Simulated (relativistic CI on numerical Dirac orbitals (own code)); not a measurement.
# Ions with 41 electrons, Ra⁴⁷⁺ to Pu⁵³⁺: levels along an isoelectronic sequence, part 2 of 2

How do the lowest levels of 41-electron ions move as Z rises from 88 to 94? Each ion is run with the same configurations.

Calculated with an in-house relativistic CI code, version 2; Dirac-Coulomb-Breit CI, KLI orbitals optimised for each configuration. The steps go on from the part before.

**5. Pa⁵⁰⁺ (Z = 91)**

The run's settings:

```ini
atom Pa  Z=91  charge=50  electrons=41
nucleus A=231  rms_radius_fm=5.6995
hamiltonian dirac-coulomb  breit=on  qed=on  c_scale=1
orbitals kli  potential=per-configuration
slater_scale 1
correlation none
mixing on
configurations
  [Kr] 4d5
  [Kr] 4d4 5s
  [Ar] 3d10 4s2 4p5 4d6
  [Ar] 3d10 4s2 4p4 4d7
  [Ar] 3d10 4s 4p6 4d6
  [Kr] 4d4 5p
  [Kr] 4d3 5s2
end
```

Main fields:

```text
{
  "status": "converged",
  "levels [i, E_cm, J2, conf, term, w_term, jj, w_jj, g, tau_s]": [
    [0, 0, 5, "4s2 4p6 4d5", "2D", 0.2678, "4d5/2", 0.9824, 1.253, "-"],
    [1, 378559, 5, "4s2 4p6 4d5", "6S", 0.3189, "4d3/2^3 4d5/2^2", 0.971, 1.329, 6.011e-07],
    [2, 431007.19, 7, "4s2 4p6 4d5", "4G", 0.3017, "4d3/2^3 4d5/2^2", 0.995, 1.169, 1.309e-06],
    [3, 435410.91, 3, "4s2 4p6 4d5", "4D", 0.3734, "4d3/2^3 4d5/2^2", 0.9914, 1.133, 6.184e-07],
    [4, 443920.62, 11, "4s2 4p6 4d5", "2H", 0.4602, "4d3/2^3 4d5/2^2", 0.994, 1.097, "-"],
    [5, 464588.31, 9, "4s2 4p6 4d5", "2G", 0.3488, "4d3/2^3 4d5/2^2", 0.9874, 1.132, 0.0008807],
    [6, 478382.09, 5, "4s2 4p6 4d5", "2D", 0.3783, "4d3/2^3 4d5/2^2", 0.9765, 1.126, 3.749e-05],
    [7, 494384.23, 1, "4s2 4p6 4d5", "4P", 0.3624, "4d3/2^3 4d5/2^2", 0.9584, 1.751, 0.0001539],
    [8, 497224.71, 7, "4s2 4p6 4d5", "2F", 0.3991, "4d3/2^3 4d5/2^2", 0.9882, 1.065, 2.544e-05],
    [9, 572080.69, 3, "4s2 4p6 4d5", "2D", 0.6498, "4d3/2^3 4d5/2^2", 0.9589, 0.8076, 9.203e-06],
    [10, 800862.12, 5, "4s2 4p6 4d5", "6S", 0.3787, "4d3/2^2 4d5/2^3", 0.9646, 1.331, 3.093e-07],
    [11, 843223.61, 7, "4s2 4p6 4d5", "4D", 0.5206, "4d3/2^2 4d5/2^3", 0.9956, 1.211, 5.378e-07],
    [12, 852142.54, 11, "4s2 4p6 4d5", "4G", 0.507, "4d3/2^2 4d5/2^3", 0.9943, 1.094, 8.009e-07],
    [13, 857240.13, 9, "4s2 4p6 4d5", "4G", 0.6448, "4d3/2^2 4d5/2^3", 0.9876, 1.144, 8.006e-07],
    "... 26 more rows left out ..."
  ],
  "n_levels_all": 803,
  "total_energy [Ha]": -25437.804529,
  "configurations [conf, odd, states, E_av_cm, breit_Ha, qed_Ha, corr_Ha]": [
    ["4s2 4p6 4d5", 0, 252, 919202, 35.21, 25.36, "-"],
    ["4s2 4p6 4d4 5s", 0, 420, 7.75302e+06, 35.2, 25.41, "-"],
    ["4s2 4p5 4d6", 1, 1260, 3.86624e+06, 35.13, 25.34, "-"],
    ["4s2 4p4 4d7", 0, 1800, 6.84698e+06, 35.04, 25.32, "-"],
    ["4s 4p6 4d6", 0, 420, 6.64909e+06, 35.15, 25.24, "-"],
    ["4s2 4p6 4d4 5p", 1, 1260, 8.96273e+06, 35.21, 25.37, "-"],
    ["4s2 4p6 4d3 5s2", 0, 120, 1.46847e+07, 35.19, 25.46, "-"]
  ]
}
```

Wall time 0.32 s (1 thread, shared host).

**6. U⁵¹⁺ (Z = 92)**

Changes to the settings of step 5:

```diff
@@ -1,3 +1,3 @@
-atom Pa  Z=91  charge=50  electrons=41
-nucleus A=231  rms_radius_fm=5.6995
+atom U  Z=92  charge=51  electrons=41
+nucleus A=238  rms_radius_fm=5.8571
 hamiltonian dirac-coulomb  breit=on  qed=on  c_scale=1
```

Main fields:

```text
{
  "status": "converged",
  "levels [i, E_cm, J2, conf, term, w_term, jj, w_jj, g]": [
    [0, 0, 5, "4s2 4p6 4d5", "2D", 0.2693, "4d5/2", 0.9837, 1.249],
    [1, 403322.28, 5, "4s2 4p6 4d5", "6S", 0.3156, "4d3/2^3 4d5/2^2", 0.9733, 1.328],
    [2, 456386.69, 7, "4s2 4p6 4d5", "4G", 0.3001, "4d3/2^3 4d5/2^2", 0.9953, 1.169],
    [3, 460993.83, 3, "4s2 4p6 4d5", "4D", 0.3726, "4d3/2^3 4d5/2^2", 0.9919, 1.13],
    [4, 469385.22, 11, "4s2 4p6 4d5", "2H", 0.4619, "4d3/2^3 4d5/2^2", 0.9944, 1.096],
    [5, 490568.42, 9, "4s2 4p6 4d5", "2G", 0.3517, "4d3/2^3 4d5/2^2", 0.9883, 1.131],
    [6, 504767.35, 5, "4s2 4p6 4d5", "2D", 0.3825, "4d3/2^3 4d5/2^2", 0.9782, 1.126],
    [7, 521494.41, 1, "4s2 4p6 4d5", "4P", 0.3572, "4d3/2^3 4d5/2^2", 0.9613, 1.746],
    [8, 523759.69, 7, "4s2 4p6 4d5", "2F", 0.3989, "4d3/2^3 4d5/2^2", 0.989, 1.064],
    [9, 600457.8, 3, "4s2 4p6 4d5", "2D", 0.6525, "4d3/2^3 4d5/2^2", 0.9621, 0.8082],
    [10, 850792.57, 5, "4s2 4p6 4d5", "6S", 0.3815, "4d3/2^2 4d5/2^3", 0.9674, 1.332],
    [11, 893928.93, 7, "4s2 4p6 4d5", "4D", 0.5206, "4d3/2^2 4d5/2^3", 0.9958, 1.21],
    [12, 902830.3, 11, "4s2 4p6 4d5", "4G", 0.508, "4d3/2^2 4d5/2^3", 0.9947, 1.094],
    [13, 908061.45, 9, "4s2 4p6 4d5", "4G", 0.6464, "4d3/2^2 4d5/2^3", 0.9885, 1.144],
    "... 26 more rows left out ..."
  ],
  "n_levels_all": 803,
  "total_energy [Ha]": -26118.996686,
  "configurations [conf, odd, states, E_av_cm, breit_Ha, qed_Ha, corr_Ha]": [
    ["4s2 4p6 4d5", 0, 252, 970914, 36.62, 26.44, "-"],
    ["4s2 4p6 4d4 5s", 0, 420, 8.0221e+06, 36.6, 26.5, "-"],
    ["4s2 4p5 4d6", 1, 1260, 4.01453e+06, 36.53, 26.42, "-"],
    ["4s2 4p4 4d7", 0, 1800, 7.09241e+06, 36.44, 26.4, "-"],
    ["4s 4p6 4d6", 0, 420, 6.91661e+06, 36.55, 26.32, "-"],
    ["4s2 4p6 4d4 5p", 1, 1260, 9.28609e+06, 36.61, 26.45, "-"],
    ["4s2 4p6 4d3 5s2", 0, 120, 1.51723e+07, 36.59, 26.55, "-"]
  ]
}
```

It took 0.32 s on 1 thread, shared host.

**7. Np⁵²⁺ (Z = 93)**

Changes to the settings of step 6:

```diff
@@ -1,3 +1,3 @@
-atom U  Z=92  charge=51  electrons=41
-nucleus A=238  rms_radius_fm=5.8571
+atom Np  Z=93  charge=52  electrons=41
+nucleus A=237  rms_radius_fm=5.7436
 hamiltonian dirac-coulomb  breit=on  qed=on  c_scale=1
```

Main fields:

```text
{
  "status": "converged",
  "levels [i, E_cm, J2, conf, term, w_term, jj, w_jj, g]": [
    [0, 0, 5, "4s2 4p6 4d5", "2D", 0.2708, "4d5/2", 0.9848, 1.246],
    [1, 429219.46, 5, "4s2 4p6 4d5", "6S", 0.3123, "4d3/2^3 4d5/2^2", 0.9754, 1.326],
    [2, 482900.25, 7, "4s2 4p6 4d5", "4G", 0.2986, "4d3/2^3 4d5/2^2", 0.9955, 1.169],
    [3, 487713.25, 3, "4s2 4p6 4d5", "4D", 0.3718, "4d3/2^3 4d5/2^2", 0.9923, 1.127],
    [4, 495977.01, 11, "4s2 4p6 4d5", "2H", 0.4634, "4d3/2^3 4d5/2^2", 0.9947, 1.095],
    [5, 517677.57, 9, "4s2 4p6 4d5", "2G", 0.3545, "4d3/2^3 4d5/2^2", 0.9891, 1.131],
    [6, 532280.32, 5, "4s2 4p6 4d5", "2D", 0.3864, "4d3/2^3 4d5/2^2", 0.9798, 1.125],
    [7, 549732.23, 1, "4s2 4p6 4d5", "4P", 0.3524, "4d3/2^3 4d5/2^2", 0.964, 1.741],
    [8, 551427.33, 7, "4s2 4p6 4d5", "2F", 0.3986, "4d3/2^3 4d5/2^2", 0.9897, 1.063],
    [9, 629954.59, 3, "4s2 4p6 4d5", "2D", 0.6552, "4d3/2^3 4d5/2^2", 0.9651, 0.8088],
    [10, 903000.91, 5, "4s2 4p6 4d5", "6S", 0.384, "4d3/2^2 4d5/2^3", 0.9699, 1.334],
    [11, 946900.98, 7, "4s2 4p6 4d5", "4D", 0.5207, "4d3/2^2 4d5/2^3", 0.9961, 1.21],
    [12, 955779.56, 11, "4s2 4p6 4d5", "4G", 0.5089, "4d3/2^2 4d5/2^3", 0.9951, 1.094],
    [13, 961148.65, 9, "4s2 4p6 4d5", "4G", 0.648, "4d3/2^2 4d5/2^3", 0.9893, 1.144],
    "... 26 more rows left out ..."
  ],
  "n_levels_all": 803,
  "total_energy [Ha]": -26813.600254,
  "configurations [conf, odd, states, E_av_cm, breit_Ha, qed_Ha, corr_Ha]": [
    ["4s2 4p6 4d5", 0, 252, 1.02489e+06, 38.07, 27.59, "-"],
    ["4s2 4p6 4d4 5s", 0, 420, 8.29417e+06, 38.06, 27.65, "-"],
    ["4s2 4p5 4d6", 1, 1260, 4.16838e+06, 37.98, 27.57, "-"],
    ["4s2 4p4 4d7", 0, 1800, 7.34669e+06, 37.88, 27.54, "-"],
    ["4s 4p6 4d6", 0, 420, 7.19616e+06, 38, 27.46, "-"],
    ["4s2 4p6 4d4 5p", 1, 1260, 9.61534e+06, 38.07, 27.6, "-"],
    ["4s2 4p6 4d3 5s2", 0, 120, 1.56636e+07, 38.05, 27.7, "-"]
  ]
}
```

Wall time 0.34 s (1 thread, shared host).

**8. Pu⁵³⁺ (Z = 94)**

Changes to the settings of step 7:

```diff
@@ -1,3 +1,3 @@
-atom Np  Z=93  charge=52  electrons=41
-nucleus A=237  rms_radius_fm=5.7436
+atom Pu  Z=94  charge=53  electrons=41
+nucleus A=244  rms_radius_fm=5.8948
 hamiltonian dirac-coulomb  breit=on  qed=on  c_scale=1
```

Main fields:

```text
{
  "status": "converged",
  "levels [i, E_cm, J2, conf, term, w_term, jj, w_jj, g]": [
    [0, 0, 5, "4s2 4p6 4d5", "2D", 0.2722, "4d5/2", 0.9859, 1.243],
    [1, 456292.08, 5, "4s2 4p6 4d5", "6S", 0.3092, "4d3/2^3 4d5/2^2", 0.9773, 1.325],
    [2, 510589.5, 7, "4s2 4p6 4d5", "4G", 0.2972, "4d3/2^3 4d5/2^2", 0.9957, 1.169],
    [3, 515610.55, 3, "4s2 4p6 4d5", "4D", 0.371, "4d3/2^3 4d5/2^2", 0.9927, 1.125],
    [4, 523738.09, 11, "4s2 4p6 4d5", "2H", 0.4649, "4d3/2^3 4d5/2^2", 0.9951, 1.095],
    [5, 545957.78, 9, "4s2 4p6 4d5", "2G", 0.3571, "4d3/2^3 4d5/2^2", 0.9899, 1.13],
    [6, 560963.15, 5, "4s2 4p6 4d5", "2D", 0.3901, "4d3/2^3 4d5/2^2", 0.9812, 1.124],
    [7, 579139.33, 1, "4s2 4p6 4d5", "2S", 0.3529, "4d3/2^3 4d5/2^2", 0.9665, 1.736],
    [8, 580269.22, 7, "4s2 4p6 4d5", "2F", 0.3984, "4d3/2^3 4d5/2^2", 0.9903, 1.062],
    [9, 660614.66, 3, "4s2 4p6 4d5", "2D", 0.6576, "4d3/2^3 4d5/2^2", 0.9678, 0.8093],
    [10, 957569.66, 5, "4s2 4p6 4d5", "6S", 0.3864, "4d3/2^2 4d5/2^3", 0.9721, 1.335],
    [11, 1002223, 7, "4s2 4p6 4d5", "4D", 0.5207, "4d3/2^2 4d5/2^3", 0.9963, 1.21],
    [12, 1011074.1, 11, "4s2 4p6 4d5", "4G", 0.5097, "4d3/2^2 4d5/2^3", 0.9954, 1.094],
    [13, 1016585, 9, "4s2 4p6 4d5", "4G", 0.6493, "4d3/2^2 4d5/2^3", 0.9901, 1.143],
    "... 26 more rows left out ..."
  ],
  "n_levels_all": 803,
  "total_energy [Ha]": -27519.397468,
  "configurations [conf, odd, states, E_av_cm, breit_Ha, qed_Ha, corr_Ha]": [
    ["4s2 4p6 4d5", 0, 252, 1.0812e+06, 39.57, 28.75, "-"],
    ["4s2 4p6 4d4 5s", 0, 420, 8.57042e+06, 39.55, 28.81, "-"],
    ["4s2 4p5 4d6", 1, 1260, 4.32792e+06, 39.47, 28.72, "-"],
    ["4s2 4p4 4d7", 0, 1800, 7.61e+06, 39.37, 28.7, "-"],
    ["4s 4p6 4d6", 0, 420, 7.48535e+06, 39.49, 28.61, "-"],
    ["4s2 4p6 4d4 5p", 1, 1260, 9.95062e+06, 39.56, 28.76, "-"],
    ["4s2 4p6 4d3 5s2", 0, 120, 1.61609e+07, 39.54, 28.87, "-"]
  ]
}
```

Wall time 0.36 s (1 thread, shared host).

**9. The sequence in one table**

```tsv
ion	lowest level	LS (%)	jj (%)	excitation 1 (cm⁻¹)	excitation 2 (cm⁻¹)	excitation 3 (cm⁻¹)
Ra⁴⁷⁺	4d5 [4d5/2] J=5/2	26	98	310776	361375	365181
Ac⁴⁸⁺	4d5 [4d5/2] J=5/2	26	98	332318	383534	387537
Th⁴⁹⁺	4d5 [4d5/2] J=5/2	27	98	354903	406735	410938
Pa⁵⁰⁺	4d5 [4d5/2] J=5/2	27	98	378559	431007	435411
U⁵¹⁺	4d5 [4d5/2] J=5/2	27	98	403322	456387	460994
Np⁵²⁺	4d5 [4d5/2] J=5/2	27	98	429219	482900	487713
Pu⁵³⁺	4d5 [4d5/2] J=5/2	27	99	456292	510590	515611
```

**10. Summary of results**

This closing draws on all 2 parts.

| quantity | value |
| --- | --- |
| lowest level, first ion | 4d5 [4d5/2] J=5/2 |
| lowest level, last ion | 4d5 [4d5/2] J=5/2 |
| changes of the lowest level | none |
| mean jj purity of the low levels | 98 to 99 % |

What this shows: The lowest level stays 4d5 [4d5/2] J=5/2 throughout. Only the listed configurations are in the model, so lower levels can be missing.
